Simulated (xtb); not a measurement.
# GFN-FF run of SnH3 (SMILES [SnH3])

What is the energy change on altering one bond length of SnH3 at GFN-FF? 

The results are computed with xtb 6.7.1.

11 further runs of the same task are left out: 11 set aside as unsound or not needed.

## 1. The structure to begin with

SnH3: 4 atoms, total charge 0, spin state doublet. SMILES: `[SnH3]`. The shape is that of a PBE0-D4/def2-TZVP optimisation.

Bond lengths: Sn1–H2 1.715 Å, Sn1–H3 1.715 Å, Sn1–H4 1.715 Å. Angles: H2–Sn1–H3 109.6°, H2–Sn1–H4 109.6°, H3–Sn1–H4 109.6°.

## 2. Energy and gradient at GFN-FF

Input file coord:

```
$coord angs
     0.2802000    -0.2116000    -0.2717000  Sn
     1.0552000     0.0110000     1.2417000  H
    -1.1250000    -1.1722000    -0.0640000  H
    -0.1549000     1.3125000    -0.9263000  H
$end
```

Command:

```bash
$ xtb coord --grad -u 1 --gfnff -P 1 | tee run.log
```

The program printed:

```text
* xtb version 6.7.1
[...]
         ::                     SUMMARY                     ::
         :::::::::::::::::::::::::::::::::::::::::::::::::::::
         :: total energy              -0.208720916916 Eh    ::
         :: gradient norm              0.012671875306 Eh/a0 ::
         ::.................................................::
         :: bond energy               -0.221607431158 Eh    ::
         :: angle energy               0.011708991885 Eh    ::
         :: torsion energy             0.000000000000 Eh    ::
         :: repulsion energy           0.009179336219 Eh    ::
         :: electrostat energy        -0.007188319381 Eh    ::
         :: dispersion energy         -0.000813494482 Eh    ::
         :: HB energy                  0.000000000000 Eh    ::
         :: XB energy                  0.000000000000 Eh    ::
         :: bonded atm energy          0.000000000000 Eh    ::
         :: external energy            0.000000000000 Eh    ::
         :: add. restraining           0.000000000000 Eh    ::
         :: total charge               0.000000000000 e     ::
[...]
molecular dipole:
                 x           y           z       tot (Debye)
 q only:        0.125      -0.092      -0.125       0.508
           -------------------------------------------------
          | TOTAL ENERGY               -0.208720916916 Eh   |
          | GRADIENT NORM               0.012671875306 Eh/α |
           -------------------------------------------------
########################################################################
[WARNING] Runtime exception occurred
-1- gfnff_setup: Could not read topology file.
########################################################################
[...]
```

Standard error:

```text
normal termination of xtb
```

Wall time 0.014 s (1 thread of Arm Neoverse N1, shared host).

## 3. The distorted shape

Input file .CHRG:

```
0
```

Input file .UHF:

```
1
```

Input file input.xyz:

```xyz
4

Sn     0.16396    -0.24499    -0.49869
H      1.05520     0.01100     1.24170
H     -1.24124    -1.20559    -0.29099
H     -0.27114     1.27911    -1.15329
```

Command:

```bash
$ xtb input.xyz --gff --grad -P 1 > run.log 2> xtb.err
```

The program printed:

```text
* xtb version 6.7.1
[...]
         ::                     SUMMARY                     ::
         :::::::::::::::::::::::::::::::::::::::::::::::::::::
         :: total energy              -0.196578596228 Eh    ::
         :: gradient norm              0.059332317130 Eh/a0 ::
         ::.................................................::
         :: bond energy               -0.204513926137 Eh    ::
         :: angle energy               0.009421207042 Eh    ::
         :: torsion energy             0.000000000000 Eh    ::
         :: repulsion energy           0.006694128770 Eh    ::
         :: electrostat energy        -0.007344962483 Eh    ::
         :: dispersion energy         -0.000835043421 Eh    ::
         :: HB energy                  0.000000000000 Eh    ::
         :: XB energy                  0.000000000000 Eh    ::
         :: bonded atm energy          0.000000000000 Eh    ::
         :: external energy            0.000000000000 Eh    ::
         :: add. restraining           0.000000000000 Eh    ::
         :: total charge              -0.000000000000 e     ::
[...]
molecular dipole:
                 x           y           z       tot (Debye)
 q only:        0.126      -0.095      -0.133       0.525
           -------------------------------------------------
          | TOTAL ENERGY               -0.196578596228 Eh   |
          | GRADIENT NORM               0.059332317130 Eh/α |
           -------------------------------------------------
########################################################################
[WARNING] Runtime exception occurred
-1- gfnff_setup: Could not read topology file.
########################################################################
[...]
```

Standard error:

```text
normal termination of xtb
```

Wall time 0.018 s (1 thread of Arm Neoverse N1, shared host).

## 4. What came out

At GFN-FF:

| quantity | value |
| --- | --- |
| first shape: steric energy (arbitrary zero) | -0.20872 Eh |
| first shape: dipole moment (from atomic charges) | 0.51 D |
| first shape: dispersion energy | -2.14 kJ/mol |
| first shape: largest force on an atom | 0.487 eV/Å |
| distorted shape: steric energy (arbitrary zero) | -0.19658 Eh |
| distorted shape: dipole moment (from atomic charges) | 0.53 D |
| distorted shape: dispersion energy | -2.19 kJ/mol |
| distorted shape: largest force on an atom | 2.241 eV/Å |
| energy change with the Sn1–H2 bond stretched from 1.715 to 1.972 Å | 0.330 eV |

**Reading.** With the Sn1–H2 bond stretched from 1.715 to 1.972 Å the energy rises by 0.33 eV (7.6 kcal/mol). The first shape isn't relaxed at this level, so the change isn't measured from a minimum. The largest force (first shape) is 0.49 eV/Å: the shape isn't a stationary point for this species at this level.
